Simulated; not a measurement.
# C2H7BFN: energies of removing a hydrogen in Python

The task is energies of removing a hydrogen, for C2H7BFN. SMILES: CN(C)BF.

Computed with an electronic-structure code through its Python package. Level of theory: MP2/def2-SVPD.

### 1 The system

Bond lengths: C1–N2 1.424 Å, N2–C3 1.464 Å, N2–B4 1.615 Å, B4–F5 1.392 Å, C1–H6 1.089 Å, C1–H7 1.155 Å, C1–H8 1.112 Å, C3–H9 1.180 Å, C3–H10 1.081 Å, C3–H11 1.104 Å, B4–H12 1.142 Å. Angles (14 of 18 angles, heavy atoms first): C1–N2–C3 109.1°, C1–N2–B4 108.6°, C3–N2–B4 110.9°, N2–B4–F5 118.8°, N2–C1–H6 117.6°, N2–C1–H7 110.7°, N2–C1–H8 110.8°, N2–C3–H9 109.9°, N2–C3–H10 112.4°, N2–C3–H11 111.0°, N2–B4–H12 117.4°, F5–B4–H12 123.8°, H6–C1–H7 106.5°, H6–C1–H8 107.7°.

No structure file is read: the coordinates are typed or built in the script.

### 2 The code

bde.py

```python
"""Cost of removing each kind of hydrogen from C2H7BFN, fragments frozen."""

import dft as az


def energy(molecule, charge=0, unpaired=0):
    calc = (
        molecule.calculation()
        .basis(gaussian="def2-SVPD")
        .correlation("MP2", electrons="all")
        .accuracy("high")
    )
    if charge:
        calc = calc.charge(charge)
    if unpaired:
        calc = calc.spin("collinear", total=unpaired)
    return calc.run(threads=1, pin="off").report["free_energy_ev"]

def without(molecule, index):
    rest = az.Crystal.molecule()
    for i, site in enumerate(molecule.cartesian_sites):
        if i != index:
            rest = rest.atom(site.symbol, site.position_ang)
    return rest

geometry_ang = [
    ("C", [-0.7306, 1.0264, 0.251]),
    ("N", [-0.166, -0.0121, -0.5434]),
    ("C", [-0.3913, -1.2983, 0.1181]),
    ("B", [1.4133, 0.2757, -0.7214]),
    ("F", [2.2116, 0.3601, 0.4154]),
    ("H", [-0.3425, 1.1564, 1.2605]),
    ("H", [-0.6231, 2.0489, -0.2762]),
    ("H", [-1.8341, 0.9125, 0.3244]),
    ("H", [0.0953, -1.2872, 1.1934]),
    ("H", [-1.4422, -1.5173, 0.2454]),
    ("H", [0.0794, -2.1218, -0.4475]),
    ("H", [1.807, 0.4016, -1.7857]),
]
system = az.Crystal.molecule()
for symbol, xyz in geometry_ang:
    system = system.atom(symbol, xyz)

whole = energy(system, 0)
hydrogen = energy(az.Crystal.molecule().atom("H", (0, 0, 0)), 0, 1)
print(f"E(molecule) = {whole:.5f} eV, E(H) = {hydrogen:.5f} eV")
for index in [10, 11]:
    radical = energy(without(system, index), 0, 1)
    print(f"H{index}: homolysis {(radical + hydrogen - whole):.3f} eV")
    anion = energy(without(system, index), -1)
    print(f"H{index}: loss of a proton {(anion - whole):.3f} eV")
```

### 3 The calls as engine input

The engine receives this input (first run):

```yaml
crystal:
  periodic: [false, false, false]
  atoms:
    - { symbol: C, position_ang: [-0.7306, 1.0264, 0.251] }
    - { symbol: "N", position_ang: [-0.166, -0.0121, -0.5434] }
    - { symbol: C, position_ang: [-0.3913, -1.2983, 0.1181] }
    - { symbol: B, position_ang: [1.4133, 0.2757, -0.7214] }
    - { symbol: F, position_ang: [2.2116, 0.3601, 0.4154] }
    - { symbol: H, position_ang: [-0.3425, 1.1564, 1.2605] }
    - { symbol: H, position_ang: [-0.6231, 2.0489, -0.2762] }
    - { symbol: H, position_ang: [-1.8341, 0.9125, 0.3244] }
    - { symbol: H, position_ang: [0.0953, -1.2872, 1.1934] }
    - { symbol: H, position_ang: [-1.4422, -1.5173, 0.2454] }
    - { symbol: H, position_ang: [0.0794, -2.1218, -0.4475] }
    - { symbol: H, position_ang: [1.807, 0.4016, -1.7857] }
accuracy: high
basis:
  gaussian:
    orbitals: def2-SVPD
correlation:
  method: mp2
  electrons: all
```

### 4 The run

The run is started by

```console
$ python bde.py
```

The log of the run:

```text
E(molecule) = -7047.83257 eV, E(H) = -13.58606 eV
H10: homolysis 4.845 eV
H10: loss of a proton 18.058 eV
H11: homolysis 4.564 eV
H11: loss of a proton 17.744 eV
```

Run time: 69 s. Hardware: 1 thread of Intel Xeon Platinum 8488C (Sapphire Rapids), shared host; peak memory 0.77 GiB.

### 5 Inputs of later runs

The engine's inputs for some of the other runs:

Run 2, against run 1:

```diff
@@ -4,12 +4 @@
-    - { symbol: C, position_ang: [-0.7306, 1.0264, 0.251] }
-    - { symbol: "N", position_ang: [-0.166, -0.0121, -0.5434] }
-    - { symbol: C, position_ang: [-0.3913, -1.2983, 0.1181] }
-    - { symbol: B, position_ang: [1.4133, 0.2757, -0.7214] }
-    - { symbol: F, position_ang: [2.2116, 0.3601, 0.4154] }
-    - { symbol: H, position_ang: [-0.3425, 1.1564, 1.2605] }
-    - { symbol: H, position_ang: [-0.6231, 2.0489, -0.2762] }
-    - { symbol: H, position_ang: [-1.8341, 0.9125, 0.3244] }
-    - { symbol: H, position_ang: [0.0953, -1.2872, 1.1934] }
-    - { symbol: H, position_ang: [-1.4422, -1.5173, 0.2454] }
-    - { symbol: H, position_ang: [0.0794, -2.1218, -0.4475] }
-    - { symbol: H, position_ang: [1.807, 0.4016, -1.7857] }
+    - { symbol: H, position_ang: [0.0, 0.0, 0.0] }
@@ -19,0 +9,3 @@
+magnetization:
+  spin_polarized: true
+  initial_magnetization: 1.0
```

Run 3, against run 1:

```diff
@@ -14 +13,0 @@
-    - { symbol: H, position_ang: [0.0794, -2.1218, -0.4475] }
@@ -19,0 +19,3 @@
+magnetization:
+  spin_polarized: true
+  initial_magnetization: 1.0
```

Run 6, against run 1:

```diff
@@ -15 +14,0 @@
-    - { symbol: H, position_ang: [1.807, 0.4016, -1.7857] }
@@ -19,0 +19 @@
+total_charge: -1.0
```

### 6 What the script built

Run 6 starts from these 11 atoms:

```xyz
11

C    -0.731    1.026    0.251
N    -0.166   -0.012   -0.543
C    -0.391   -1.298    0.118
B     1.413    0.276   -0.721
F     2.212    0.360    0.415
H    -0.343    1.156    1.260
H    -0.623    2.049   -0.276
H    -1.834    0.912    0.324
H     0.095   -1.287    1.193
H    -1.442   -1.517    0.245
H     0.079   -2.122   -0.448
```

### 7 The runs side by side

The 6 runs, in the order started:

| run | system | unpaired or total moment | energy (eV) | <S²> | iterations in all | CPU time (s) |
| --- | --- | --- | --- | --- | --- | --- |
| 1 | C2H7BFN | not set | -7047.8326 | 0.00 | 14 | 13 |
| 2 | H | 1 | -13.5861 | 0.75 | 8 | 0.02 |
| 3 | C2H6BFN | 1 | -7029.4020 | 0.76 | 17 | 14 |
| 4 | C2H6BFN, charge -1 | not set | -7029.7744 | 0.00 | 14 | 12 |
| 5 | C2H6BFN | 1 | -7029.6821 | 0.75 | 18 | 14 |
| 6 | C2H6BFN, charge -1 | not set | -7030.0890 | 0.00 | 22 | 13 |

Totals carry meaning only in balanced differences at one level of theory.

### 8 What came out

```
                                              quantity                           value
weakest bond to hydrogen among those tried (homolysis)  H11 (counted from 0), 4.564 eV
            easiest loss of a proton among those tried                  H11, 17.744 eV
                                         runs compared                               6
```

The fragments aren't relaxed and zero-point energy is left out, so these aren't bond dissociation enthalpies. Losing a bare proton in the gas phase costs far more than homolysis, as charges must be parted. All 6 runs converged (8 to 22 cycles). The geometry is a force-field or estimated start, not a minimum of this method, and the basis set is short of its limit. All parts are taken at fixed geometry, without zero-point energy.
